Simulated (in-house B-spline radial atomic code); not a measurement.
# No³¹⁺: excited configurations in jj coupling

Aim: the energies of several excited configurations of No³¹⁺ above a reference configuration, each from its own self-consistent run.

Method: Dirac-Hartree-Fock, average of configuration, Fermi nucleus, basis-set limit. Code: in-house B-spline radial atomic code version 1.

**1. Starting point**

| Item | Value |
| --- | --- |
| element | nobelium (Z = 102) |
| charge | +31 |
| electrons | 71 |
| configuration | 1s2 2s2 2p6 3s2 3p6 3d10 4s2 4p6 4d10 4f14 5s2 5p6 5d-3 |
| Hamiltonian | Dirac-Coulomb |
| nucleus | Fermi, rms radius 5.899 fm |

In configurations, a minus sign after the shell means j = l − 1/2 and a plus sign j = l + 1/2; the count of electrons follows.

Settings of the run:

```ini
Z = 102
electrons = 71.0
configuration = 1s2 2s2 2p6 3s2 3p6 3d10 4s2 4p6 4d10 4f14 5s2 5p6 5d-3
hamiltonian = dirac
method = hf
spin_polarised = False
nucleus = fermi
rms_radius = 5.8989240695087215
mass_number = 259
atomic_mass = 259.100998364
speed_of_light = 137.035999084
```

The reference is known from an earlier run: -36332.200353 hartree in all. Up to eight levels, counted from the top:

| orbital | occupation | energy (eV) | <r> (bohr) |
| --- | --- | --- | --- |
| 4d3/2 | 4 | -2065.01 | 0.2951 |
| 4d5/2 | 6 | -1984.76 | 0.3058 |
| 4f5/2 | 6 | -1561.19 | 0.2858 |
| 4f7/2 | 8 | -1538.39 | 0.2906 |
| 5s1/2 | 2 | -1339.30 | 0.5230 |
| 5p1/2 | 2 | -1248.23 | 0.5321 |
| 5p3/2 | 4 | -1106.16 | 0.5904 |
| 5d3/2 | 3 | -972.04 | 0.6117 |

**2. Run with 1s2 2s2 2p6 3s2 3p6 3d10 4s2 4p6 4d10 4f14 5s2 5p-2 5p+3 5d-2 5d+1 9p-1**

Changes to the settings of step 1:

```diff
@@ -2,3 +2,3 @@
 electrons = 71.0
-configuration = 1s2 2s2 2p6 3s2 3p6 3d10 4s2 4p6 4d10 4f14 5s2 5p6 5d-3
+configuration = 1s2 2s2 2p6 3s2 3p6 3d10 4s2 4p6 4d10 4f14 5s2 5p-2 5p+3 5d-2 5d+1 9p-1
 hamiltonian = dirac
```

From the run's result record (rounded, not every field):

```text
{
  "status": "converged",
  "scf [iteration, energy, orbital gradient]": [
    [1, -36078.5255385, 7.28],
    [2, -36267.4881429, 2.85],
    [3, -36296.3413255, 0.951],
    [4, -36299.4535163, 0.307],
    [5, -36299.7482061, 0.107],
    [6, -36299.7994943, 0.00324],
    [7, -36299.7995105, 0.000249],
    [8, -36299.7995106, 1.5e-05],
    [9, -36299.7995106, 2.71e-07]
  ],
  "energy [hartree]": {"total": -36299.7995106, "kinetic": 47505.1262144, "nuclear": -94006.4449248, "coulomb": 10724.9218419, "exact_exchange": -523.402642209},
  "breit [hartree]": {"gaunt": 61.40976, "retardation": -6.358135, "frequency_dependence": -1.653335},
  "qed [hartree]": {"self_energy": 54.0045, "uehling": -16.0283, "wichmann_kroll": 0.9475356},
  "recoil [hartree]": 0.04133027,
  "total_with_corrections [hartree]": -36207.4361587,
  "orbitals [hartree, bohr; first row names the columns]": [
    ["name", "occ", "eps", "<r>"],
    ["1s1/2", 2.0, -5562.3586, 0.01162],
    ["2s1/2", 2.0, -1118.438, 0.047823],
    ["2p1/2", 2.0, -1083.0223, 0.038102],
    ["2p3/2", 4.0, -844.37176, 0.049754],
    ["3s1/2", 2.0, -320.55784, 0.12512],
    ["3p1/2", 2.0, -304.31557, 0.11681],
    ["3p3/2", 4.0, -247.23368, 0.13747],
    ["3d3/2", 4.0, -222.32406, 0.11796],
    ["3d5/2", 6.0, -211.57059, 0.12387],
    ["4s1/2", 2.0, -112.6739, 0.26845],
    ["4p1/2", 2.0, -105.06705, 0.26502],
    ["4p3/2", 4.0, -88.997838, 0.30239],
    ["4d3/2", 4.0, -77.091458, 0.29486],
    ["4d5/2", 6.0, -74.183871, 0.30538],
    ["4f5/2", 6.0, -58.604586, 0.28525],
    ["4f7/2", 8.0, -57.7806, 0.29005],
    ["5s1/2", 2.0, -50.137641, 0.52065],
    ["5p1/2", 2.0, -46.757152, 0.52928],
    ["5p3/2", 3.0, -41.670679, 0.58681],
    ["5d3/2", 2.0, -36.640344, 0.60736],
    ["5d5/2", 1.0, -35.704889, 0.62391],
    ["9p1/2", 1.0, -9.1522767, 2.6037]
  ],
  "sum_r [bohr^k]": {"-1": 921.9845, "1": 20.26568, "2": 14.66416},
  "energy_minus_base [hartree]": 32.4008425,
  "energy_minus_base_with_corrections [hartree]": 32.3532182
}
```

It took 0.99 s on 1 thread, shared host.

energy_minus_base is the energy less that of the reference run.

**3. 1s2 2s2 2p6 3s2 3p6 3d10 4s2 4p6 4d-4 4d+5 4f14 5s2 5p6 5d-2 5d+1 5f+1**

Changes to the settings of step 2:

```diff
@@ -2,3 +2,3 @@
 electrons = 71.0
-configuration = 1s2 2s2 2p6 3s2 3p6 3d10 4s2 4p6 4d10 4f14 5s2 5p-2 5p+3 5d-2 5d+1 9p-1
+configuration = 1s2 2s2 2p6 3s2 3p6 3d10 4s2 4p6 4d-4 4d+5 4f14 5s2 5p6 5d-2 5d+1 5f+1
 hamiltonian = dirac
```

Result record:

```text
{
  "status": "converged",
  "scf [iteration, energy, orbital gradient]": [
    [1, -36066.254245, 6.68],
    [2, -36253.7036574, 2.62],
    [3, -36283.5650004, 0.895],
    [4, -36286.8399513, 0.287],
    [5, -36287.153017, 0.103],
    [6, -36287.2070703, 0.0033],
    [7, -36287.2070961, 0.000192],
    [8, -36287.2070962, 1.22e-05],
    [9, -36287.2070962, 1.83e-07]
  ],
  "energy [hartree]": {"total": -36287.2070962, "kinetic": 47494.6693008, "nuclear": -93999.2461779, "coulomb": 10737.9751999, "exact_exchange": -520.60541893},
  "breit [hartree]": {"gaunt": 61.37916, "retardation": -6.35523, "frequency_dependence": -1.659518},
  "qed [hartree]": {"self_energy": 54.01417, "uehling": -16.02924, "wichmann_kroll": 0.9475982},
  "recoil [hartree]": 0.04138039,
  "total_with_corrections [hartree]": -36194.8687838,
  "orbitals [hartree, bohr; first row names the columns]": [
    ["name", "occ", "eps", "<r>"],
    ["1s1/2", 2.0, -5562.4642, 0.01162],
    ["2s1/2", 2.0, -1118.5676, 0.047821],
    ["2p1/2", 2.0, -1083.1678, 0.038101],
    ["2p3/2", 4.0, -844.48331, 0.049748],
    ["3s1/2", 2.0, -320.52281, 0.12509],
    ["3p1/2", 2.0, -304.2892, 0.11678],
    ["3p3/2", 4.0, -247.18792, 0.13741],
    ["3d3/2", 4.0, -222.31404, 0.11791],
    ["3d5/2", 6.0, -211.51396, 0.12396],
    ["4s1/2", 2.0, -112.37599, 0.26801],
    ["4p1/2", 2.0, -104.81809, 0.26459],
    ["4p3/2", 4.0, -88.571838, 0.30145],
    ["4d3/2", 4.0, -76.80287, 0.29404],
    ["4d5/2", 5.0, -73.871879, 0.30437],
    ["4f5/2", 6.0, -58.334748, 0.28407],
    ["4f7/2", 8.0, -57.432947, 0.28876],
    ["5s1/2", 2.0, -49.678281, 0.52013],
    ["5p1/2", 2.0, -46.199021, 0.52842],
    ["5p3/2", 4.0, -41.088888, 0.5867],
    ["5d3/2", 2.0, -36.04645, 0.60685],
    ["5d5/2", 1.0, -35.207544, 0.6237],
    ["5f7/2", 1.0, -28.66023, 0.6645]
  ],
  "sum_r [bohr^k]": {"-1": 921.9139, "1": 18.57217, "2": 7.870359},
  "energy_minus_base [hartree]": 44.9932568,
  "energy_minus_base_with_corrections [hartree]": 44.9205931
}
```

Wall time 0.49 s (1 thread, shared host).

**4. Run with 1s2 2s2 2p6 3s2 3p6 3d10 4s2 4p6 4d10 4f-5 4f+8 5s2 5p6 5d-3 8f-1**

Changes to the settings of step 3:

```diff
@@ -2,3 +2,3 @@
 electrons = 71.0
-configuration = 1s2 2s2 2p6 3s2 3p6 3d10 4s2 4p6 4d-4 4d+5 4f14 5s2 5p6 5d-2 5d+1 5f+1
+configuration = 1s2 2s2 2p6 3s2 3p6 3d10 4s2 4p6 4d10 4f-5 4f+8 5s2 5p6 5d-3 8f-1
 hamiltonian = dirac
```

Result record:

```text
{
  "status": "converged",
  "scf [iteration, energy, orbital gradient]": [
    [1, -36065.1986103, 6.99],
    [2, -36256.0433096, 2.66],
    [3, -36281.4664029, 0.901],
    [4, -36284.3586146, 0.297],
    [5, -36284.6614207, 0.102],
    [6, -36284.7067682, 0.00306],
    [7, -36284.7067813, 0.000296],
    [8, -36284.7067815, 1.65e-05],
    [9, -36284.7067815, 2.97e-07]
  ],
  "energy [hartree]": {"total": -36284.7067815, "kinetic": 47495.3861513, "nuclear": -93926.0022303, "coulomb": 10667.7042957, "exact_exchange": -521.794998309},
  "breit [hartree]": {"gaunt": 61.44543, "retardation": -6.366977, "frequency_dependence": -1.661064},
  "qed [hartree]": {"self_energy": 54.02099, "uehling": -16.02923, "wichmann_kroll": 0.9475984},
  "recoil [hartree]": 0.04137954,
  "total_with_corrections [hartree]": -36192.3086558,
  "orbitals [hartree, bohr; first row names the columns]": [
    ["name", "occ", "eps", "<r>"],
    ["1s1/2", 2.0, -5563.1848, 0.01162],
    ["2s1/2", 2.0, -1119.4237, 0.047826],
    ["2p1/2", 2.0, -1083.9768, 0.038106],
    ["2p3/2", 4.0, -845.36242, 0.049758],
    ["3s1/2", 2.0, -321.68242, 0.12511],
    ["3p1/2", 2.0, -305.39924, 0.11679],
    ["3p3/2", 4.0, -248.36345, 0.13743],
    ["3d3/2", 4.0, -223.38335, 0.11789],
    ["3d5/2", 6.0, -212.69595, 0.12386],
    ["4s1/2", 2.0, -113.50887, 0.26782],
    ["4p1/2", 2.0, -105.85101, 0.26434],
    ["4p3/2", 4.0, -89.748262, 0.30105],
    ["4d3/2", 4.0, -77.743159, 0.29373],
    ["4d5/2", 6.0, -74.901042, 0.30409],
    ["4f5/2", 5.0, -59.399554, 0.28338],
    ["4f7/2", 8.0, -58.59824, 0.288],
    ["5s1/2", 2.0, -50.548001, 0.51851],
    ["5p1/2", 2.0, -47.175246, 0.52707],
    ["5p3/2", 4.0, -41.831658, 0.58415],
    ["5d3/2", 3.0, -36.858791, 0.60368],
    ["8f5/2", 1.0, -9.6259976, 2.3165]
  ],
  "sum_r [bohr^k]": {"-1": 921.1959, "1": 20.18662, "2": 13.34908},
  "energy_minus_base [hartree]": 47.4935715,
  "energy_minus_base_with_corrections [hartree]": 47.4807211
}
```

Wall time 0.5 s (1 thread, shared host).

**5. 1s2 2s2 2p6 3s2 3p6 3d10 4s2 4p6 4d-4 4d+5 4f14 5s2 5p6 5d+3 9g-1**

Changes to the settings of step 4:

```diff
@@ -2,3 +2,3 @@
 electrons = 71.0
-configuration = 1s2 2s2 2p6 3s2 3p6 3d10 4s2 4p6 4d10 4f-5 4f+8 5s2 5p6 5d-3 8f-1
+configuration = 1s2 2s2 2p6 3s2 3p6 3d10 4s2 4p6 4d-4 4d+5 4f14 5s2 5p6 5d+3 9g-1
 hamiltonian = dirac
```

Result record:

```text
{
  "status": "converged",
  "scf [iteration, energy, orbital gradient]": [
    [1, -36037.5682042, 6.58],
    [2, -36233.2273636, 2.75],
    [3, -36260.1841703, 0.869],
    [4, -36263.2198992, 0.293],
    [5, -36263.5326442, 0.102],
    [6, -36263.5806399, 0.00327],
    [7, -36263.5806559, 0.000292],
    [8, -36263.5806561, 1.61e-05],
    [9, -36263.5806561, 2.49e-07]
  ],
  "energy [hartree]": {"total": -36263.5806561, "kinetic": 47468.8346907, "nuclear": -93865.0342891, "coulomb": 10652.7697983, "exact_exchange": -520.150855958},
  "breit [hartree]": {"gaunt": 61.35511, "retardation": -6.354253, "frequency_dependence": -1.661324},
  "qed [hartree]": {"self_energy": 54.02117, "uehling": -16.0301, "wichmann_kroll": 0.9476486},
  "recoil [hartree]": 0.04136458,
  "total_with_corrections [hartree]": -36171.2610406,
  "orbitals [hartree, bohr; first row names the columns]": [
    ["name", "occ", "eps", "<r>"],
    ["1s1/2", 2.0, -5563.7923, 0.01162],
    ["2s1/2", 2.0, -1119.9001, 0.047821],
    ["2p1/2", 2.0, -1084.4643, 0.0381],
    ["2p3/2", 4.0, -845.84031, 0.049749],
    ["3s1/2", 2.0, -321.83313, 0.12508],
    ["3p1/2", 2.0, -305.59542, 0.11677],
    ["3p3/2", 4.0, -248.49234, 0.13739],
    ["3d3/2", 4.0, -223.58857, 0.11792],
    ["3d5/2", 6.0, -212.83922, 0.12392],
    ["4s1/2", 2.0, -113.59604, 0.26787],
    ["4p1/2", 2.0, -106.00115, 0.26453],
    ["4p3/2", 4.0, -89.779855, 0.30118],
    ["4d3/2", 4.0, -77.935058, 0.29387],
    ["4d5/2", 5.0, -75.108681, 0.30367],
    ["4f5/2", 6.0, -59.526803, 0.28351],
    ["4f7/2", 8.0, -58.639961, 0.28835],
    ["5s1/2", 2.0, -50.705552, 0.51849],
    ["5p1/2", 2.0, -46.997445, 0.52591],
    ["5p3/2", 4.0, -42.165834, 0.58396],
    ["5d5/2", 3.0, -36.122268, 0.61991],
    ["9g7/2", 1.0, -6.7568885, 3.2292]
  ],
  "sum_r [bohr^k]": {"-1": 920.5982, "1": 21.12723, "2": 19.16637},
  "energy_minus_base [hartree]": 68.6196969,
  "energy_minus_base_with_corrections [hartree]": 68.5283363
}
```

It took 1.6 s on 1 thread, shared host.

**6. All configurations in order**

| net move | configuration | energy above the reference (eV) | with Breit, QED, recoil (eV) | largest <r> (bohr) |
| --- | --- | --- | --- | --- |
| 5d3/2, 5p3/2 → 5d5/2, 9p1/2 | 1s2 2s2 2p6 3s2 3p6 3d10 4s2 4p6 4d10 4f14 5s2 5p-2 5p+3 5d-2 5d+1 9p-1 | 881.67 | 880.38 | 2.60 |
| 4d5/2, 5d3/2 → 5d5/2, 5f7/2 | 1s2 2s2 2p6 3s2 3p6 3d10 4s2 4p6 4d-4 4d+5 4f14 5s2 5p6 5d-2 5d+1 5f+1 | 1224.33 | 1222.35 | 0.664 |
| 4f5/2 → 8f5/2 | 1s2 2s2 2p6 3s2 3p6 3d10 4s2 4p6 4d10 4f-5 4f+8 5s2 5p6 5d-3 8f-1 | 1292.37 | 1292.02 | 2.32 |
| 4d5/2, 3×5d3/2 → 3×5d5/2, 9g7/2 | 1s2 2s2 2p6 3s2 3p6 3d10 4s2 4p6 4d-4 4d+5 4f14 5s2 5p6 5d+3 9g-1 | 1867.24 | 1864.75 | 3.23 |

**Reading.** At the bottom stands 5d3/2, 5p3/2 → 5d5/2, 9p1/2 (881.67 eV), at the top 4d5/2, 3×5d3/2 → 3×5d5/2, 9g7/2 (1867.24 eV). 3 of them lie more than 2 % above the ionisation threshold that Koopmans' theorem gives (972.04 eV), where such states can decay by emitting an electron. Two partly filled shells share a symmetry and can mix in the average, which may lower the energy, for: 4d5/2, 5d3/2 → 5d5/2, 5f7/2; 4f5/2 → 8f5/2; 4d5/2, 3×5d3/2 → 3×5d5/2, 9g7/2. These are averages over configurations, without correlation, not spectroscopic levels.
